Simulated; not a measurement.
# Sc3I: what a guessed cell relaxes into

Aim: relax a trial structure of Sc3I and see where it ends.

Computed with an electronic-structure code (DFT PBE, scalar-relativistic, plane waves, PAW, unless a step's input says otherwise).

1 further run of the same task is left out (it didn't finish).

## Step 1: The system as given

The structure is cubic, space group Pm-3m (No. 221). Conventional cell: a = 4.584 Å, b = 4.584 Å, c = 4.584 Å, α = 90.00°, β = 90.00°, γ = 90.00°. Sc (site symmetry 4/mmm) is surrounded by 8 Sc at 3.24 Å and 4 I at 3.24 Å. Around I (site symmetry m-3m) lie 12 Sc at 3.24 Å.

Structure file:

```cif
data_structure
_symmetry_space_group_name_H-M 'Pm-3m'
_symmetry_Int_Tables_number 221
_cell_length_a 4.5839
_cell_length_b 4.5839
_cell_length_c 4.5839
_cell_angle_alpha 90.000
_cell_angle_beta 90.000
_cell_angle_gamma 90.000
_cell_volume 96.32
loop_
_atom_site_label
_atom_site_type_symbol
_atom_site_symmetry_multiplicity
_atom_site_Wyckoff_symbol
_atom_site_fract_x
_atom_site_fract_y
_atom_site_fract_z
_atom_site_occupancy
Sc1 Sc 3 c 0.00000 0.50000 0.50000 1
I1 I 1 a 0.00000 0.00000 0.00000 1
```

A structure generator made this guess: random cell by space group and Wyckoff sites (Pm-3m, No. 221). Its size is a rough estimate.

## Step 2: Probe: one point on a coarse mesh

The input, input.yaml:

```yaml
crystal:
  lattice:
    - [4.58394016, 0.0, 0.0]
    - [0.0, 4.58394016, 0.0]
    - [0.0, 0.0, 4.58394016]
  atoms:
    - { symbol: Sc, position: [0.0, 0.5, 0.5] }
    - { symbol: Sc, position: [0.5, 0.0, 0.5] }
    - { symbol: Sc, position: [0.5, 0.5, 0.0] }
    - { symbol: I, position: [0.0, 0.0, 0.0] }
basis:
  ecutwfc: 420
kpoints:
  mp_grid: { grid: [4, 4, 4] }
hamiltonian:
  xc: pbe
scf:
  occupations: { method: gaussian, width: 0.1 }
  lower_state_search: "off"
output:
  forces: true
  stress: true
  eigenvalues: true
```

The run is started by

```bash
> dft run input.yaml --threads 1 --pin off --max-ram 2048MiB --backend cpu --events-out ev --progress --plain --runs-dir out
```

Log, shortened:

```text
Warning: RAYON_NUM_THREADS=1 ignored (pool sized by the plan → 1); use --threads N
[...]
Pseudopotentials: kind: paw
Pseudopotential: Sc, paw, valence charge 11, recommended cutoff 420 eV (normal), Sc.paw
Pseudopotential: I, paw, valence charge 17, recommended cutoff 420 eV (normal), I.paw
Functional definition: PBE
[...]
Crystal: 4 atoms, lattice volume = 96.320 Å³
Basis set: ecut = 420 eV, 1863 PW (Γ), exchange–correlation on 64×64×64 points (8 copies of the dense FFT grid, shifted against one another)
Bands: 30, of which v1, the nominal top of the filled ones, is band 25 counted from 1 (24 counted from 0)
Symmetry: 48 space group operations
Space group: Pm-3m (ITA 221), of the structure as read, at distance tolerance 4.6e-5 Å
k-points: 10 of 64
[...]
SCF iter   1: F=—  HF=-13920.051543 eV  |F-HF|=—  |Δ(HF+E_count)|=         —  Δρ=5.91e-3  dr2=4.17e-2  ethr=1.77e-3  ⟨swp⟩=5.8  Hψ=1305  notcnv=0
[...]
SCF iter   7: F=-13920.042687 eV  HF=-13920.042687 eV  |F-HF|=8.19e-11  |Δ(HF+E_count)|=   1.81e-8  Δρ=2.16e-6  dr2=3.76e-9  ethr=2.00e-10  ⟨swp⟩=8.7  Hψ=1309  notcnv=0
[...]
SCF converged after 7 iterations
Free energy (F): -13920.042687 eV
[...]
E sigma→0 (E₀):  -13920.010916 eV
Entropy (-TS):   -0.063541 eV (-15.885 meV/atom)
Fermi energy:    11.561503 eV
[...]
--- Forces (eV/Å), atoms counted from 1 ---
  atom   1  Sc     0.00000000    -0.00000000    -0.00000000
  atom   2  Sc    -0.00000000    -0.00000000     0.00000000
  atom   3  Sc    -0.00000000    -0.00000000    -0.00000000
  atom   4  I     -0.00000000     0.00000000    -0.00000000
[...]
--- Stress (GPa, compression-positive) ---
       -0.730277      -0.000000       0.000000
       -0.000000      -0.730277       0.000000
        0.000000       0.000000      -0.730277
  P = ⅓ Tr σ = -0.7303 GPa (-7.303 kbar)
--- Band table (eV; the first three rows and the last of 10) ---
[...]
```

It took 1.2 s on 1 thread of AMD EPYC 9R14 (Zen 4), shared host; peak memory 0.41 GiB.

From the probe: pressure -0.7 GPa, largest force 0.00 eV/Å, gap on this mesh none (metal). A cheap, loose relaxation comes first.

## Step 3: A loose first relaxation

Changes to input.yaml since step 2:

```diff
@@ -23 +23,6 @@
   eigenvalues: true
+relax:
+  adjacent_minimum: "off"
+  f_tol: 0.04
+  max_steps: 70
+  cell: { stress_tol: 0.4 }
```

The run is started by

```bash
> dft run input.yaml --threads 1 --pin off --max-ram 2048MiB --backend cpu --events-out ev --progress --plain --runs-dir out
```

Log, shortened:

```text
Warning: RAYON_NUM_THREADS=1 ignored (pool sized by the plan → 1); use --threads N
[...]
Pseudopotentials: kind: paw
Pseudopotential: Sc, paw, valence charge 11, recommended cutoff 420 eV (normal), Sc.paw
Pseudopotential: I, paw, valence charge 17, recommended cutoff 420 eV (normal), I.paw
Functional definition: PBE
[...]
Crystal: 4 atoms, lattice volume = 96.320 Å³
Basis set: ecut = 420 eV, 1863 PW (Γ), exchange–correlation on 64×64×64 points (8 copies of the dense FFT grid, shifted against one another)
Bands: 30, of which v1, the nominal top of the filled ones, is band 25 counted from 1 (24 counted from 0)
Symmetry: 48 space group operations
Space group: Pm-3m (ITA 221), of the structure as read, at distance tolerance 4.6e-5 Å
k-points: 10 of 64
[...]
SCF iter   1: F=—  HF=-13920.051543 eV  |F-HF|=—  |Δ(HF+E_count)|=         —  Δρ=5.91e-3  dr2=4.17e-2  ethr=1.77e-3  ⟨swp⟩=5.8  Hψ=1305  notcnv=0
[...]
  atom   4  I     -0.00000000    -0.00000000    -0.00000000
[...]
--- Stress (GPa, compression-positive) ---
        0.044084      -0.000000       0.000000
       -0.000000       0.044084       0.000000
        0.000000       0.000000       0.044084
  P = ⅓ Tr σ = 0.0441 GPa (0.441 kbar)
--- Band table (eV; the first three rows and the last of 10) ---
[...]
--- Relaxed structure (2 steps of the walk, 2 accepted, 1 SCFs on fresh bases) ---
  F+E_penalty+E_count = -13920.04643938 eV   max|allowed force component| = 1.234e-29 eV/Å   (the final SCF, on the basis selected at the relaxed cell)
  cell:  # Å, volume = 94.5956 Å³
    - [4.55641958690038, 1.925929944387236e-34, -2.246918268451775e-34]
    - [1.925929944387236e-34, 4.55641958690038, 0.0]
    - [-2.246918268451775e-34, 0.0, 4.55641958690038]
  atoms:
    - { symbol: Sc, position: [1.3129602189680678e-36, 0.5, 0.5] }
    - { symbol: Sc, position: [0.5, 1.5044335842342165e-37, 0.5] }
    - { symbol: Sc, position: [0.5, 0.5, 8.206001368550464e-37] }
    - { symbol: I, position: [1.3129602189680661e-36, 4.1030006842752066e-38, -9.300134884357136e-37] }
```

Run time: 3.3 s. Hardware: 1 thread of AMD EPYC 9R14 (Zen 4), shared host; peak memory 0.42 GiB.

Step by step:

| step | E - E(step 1) (eV/cell) | largest force component (eV/Å) | pressure (GPa) | volume (Å³) |
| --- | --- | --- | --- | --- |
| 1 | 0.0000 | 0.0000 | -0.73 | 96.32 |
| 2 | -0.0040 | 0.0000 | 0.04 | 94.60 |
| 3 | -0.0038 | 0.0000 | 0.04 | 94.60 |

Step 1 is the start. Step 3 repeats the geometry before it on a plane-wave basis chosen anew for that cell, so its energy need not be comparable with the rows above.

|  | before | after | change |
| --- | --- | --- | --- |
| a (Å) | 4.584 | 4.556 | -0.6 % |
| b (Å) | 4.584 | 4.556 | -0.6 % |
| c (Å) | 4.584 | 4.556 | -0.6 % |
| volume (Å³/atom) | 24.08 | 23.65 | -1.8 % |
| shortest distance (Å) | 3.241 | 3.222 | -0.6 % |
| space group (0.01 Å) | Pm-3m | Pm-3m | same |

Forces and stress were held to the start's 48 operations: a distortion of lower symmetry was not tested.

## Step 4: Final relaxation

The end of the coarse run is made exact in the group found at a tolerance of 0.06 Å and reduced to its primitive cell.

The input, input.yaml:

```yaml
crystal:
  lattice:
    - [4.5564195869, 0.0, 0.0]
    - [0.0, 4.5564195869, 0.0]
    - [0.0, 0.0, 4.5564195869]
  atoms:
    - { symbol: Sc, position: [0.0, 0.5, 0.5] }
    - { symbol: Sc, position: [0.5, 0.0, 0.5] }
    - { symbol: Sc, position: [0.5, 0.5, 0.0] }
    - { symbol: I, position: [0.0, 0.0, 0.0] }
basis:
  ecutwfc: 420
kpoints:
  mp_grid: { grid: [10, 10, 10] }
hamiltonian:
  xc: pbe
scf:
  occupations: { method: gaussian, width: 0.1 }
output:
  forces: true
  stress: true
  eigenvalues: true
relax:
  adjacent_minimum: "off"
  f_tol: 0.01
  max_steps: 80
  cell: { stress_tol: 0.05 }
```

The run is started by

```bash
> dft run input.yaml --threads 1 --pin off --max-ram 2048MiB --backend cpu --events-out ev --progress --plain --runs-dir out
```

Log, shortened:

```text
Warning: RAYON_NUM_THREADS=1 ignored (pool sized by the plan → 1); use --threads N
[...]
Pseudopotentials: kind: paw
Pseudopotential: Sc, paw, valence charge 11, recommended cutoff 420 eV (normal), Sc.paw
Pseudopotential: I, paw, valence charge 17, recommended cutoff 420 eV (normal), I.paw
Functional definition: PBE
[...]
Crystal: 4 atoms, lattice volume = 94.596 Å³
Basis set: ecut = 420 eV, 1839 PW (Γ), exchange–correlation on 64×64×64 points (8 copies of the dense FFT grid, shifted against one another)
Bands: 30, of which v1, the nominal top of the filled ones, is band 25 counted from 1 (24 counted from 0)
Symmetry: 48 space group operations
Space group: Pm-3m (ITA 221), of the structure as read, at distance tolerance 4.6e-5 Å
k-points: 56 of 1000
[...]
SCF iter   1: F=—  HF=-13920.054148 eV  |F-HF|=—  |Δ(HF+E_count)|=         —  Δρ=5.88e-3  dr2=3.69e-2  ethr=1.77e-3  ⟨swp⟩=6.0  Hψ=7481  notcnv=0
[...]
--- Stress (GPa, compression-positive) ---
       -0.005110      -0.000000      -0.000000
       -0.000000      -0.005110       0.000000
       -0.000000       0.000000      -0.005110
  P = ⅓ Tr σ = -0.0051 GPa (-0.051 kbar)
--- Band table (eV; the first three rows and the last of 56) ---
[...]
--- Relaxed structure (2 steps of the walk, 2 accepted, 1 SCFs on fresh bases) ---
  F+E_penalty+E_count = -13920.04783505 eV   max|allowed force component| = 1.399e-29 eV/Å   (the final SCF, on the basis selected at the relaxed cell)
  cell:  # Å, volume = 95.3727 Å³
    - [4.568861358984354, -3.209883240645393e-35, 1.6049416203226964e-34]
    - [9.62964972193618e-35, 4.568861358984354, -3.209883240645393e-35]
    - [1.6049416203226964e-34, -3.209883240645393e-35, 4.568861358984354]
  atoms:
    - { symbol: Sc, position: [-3.302226101780565e-37, 0.5, 0.5] }
    - { symbol: Sc, position: [0.5, -5.778895678115962e-37, 0.5] }
    - { symbol: Sc, position: [0.5, 0.5, -5.090931906911684e-37] }
    - { symbol: I, position: [-3.852597118743962e-36, 3.0270405932988275e-37, 2.61426233057626e-37] }
```

It took 14 s on 1 thread of AMD EPYC 9R14 (Zen 4), shared host; peak memory 0.52 GiB.

The steps of the relaxation:

```csv
step,E - E(step 1) (eV/cell),largest force component (eV/Å),pressure (GPa),volume (Å³)
1,0.0000,0.0000,0.33,94.60
2,-0.0007,0.0000,0.00,95.37
3,-0.0008,0.0000,-0.01,95.37
```

Step 1 is the start. Step 3 repeats the geometry before it on a plane-wave basis chosen anew for that cell, so its energy need not be comparable with the rows above.

|  | before | after | change |
| --- | --- | --- | --- |
| a (Å) | 4.556 | 4.569 | +0.3 % |
| b (Å) | 4.556 | 4.569 | +0.3 % |
| c (Å) | 4.556 | 4.569 | +0.3 % |
| volume (Å³/atom) | 23.65 | 23.84 | +0.8 % |
| shortest distance (Å) | 3.222 | 3.231 | +0.3 % |
| space group (0.01 Å) | Pm-3m | Pm-3m | same |

Forces and stress were held to the start's 48 operations: a distortion of lower symmetry was not tested.

## Step 5: What came out

```
                              quantity                                                                      value
symmetry at the end (tolerance 0.05 Å)                                                space group Pm-3m (No. 221)
                     conventional cell  a = 4.569 Å, b = 4.569 Å, c = 4.569 Å, α = 90.00°, β = 90.00°, γ = 90.00°
                                volume                                                              23.84 Å³/atom
              energy over the elements                                                              +0.08 eV/atom
                       gap on the mesh                                                               none (metal)
```

**Reading.** The space group Pm-3m (No. 221) is kept, and the volume per atom shrinks by 1.0 % from the first guess. With a positive formation energy it can't be a ground state. No finished test with a distortion of lower symmetry is shown, so the end may be a saddle point. The runs treat I without spin-orbit coupling.
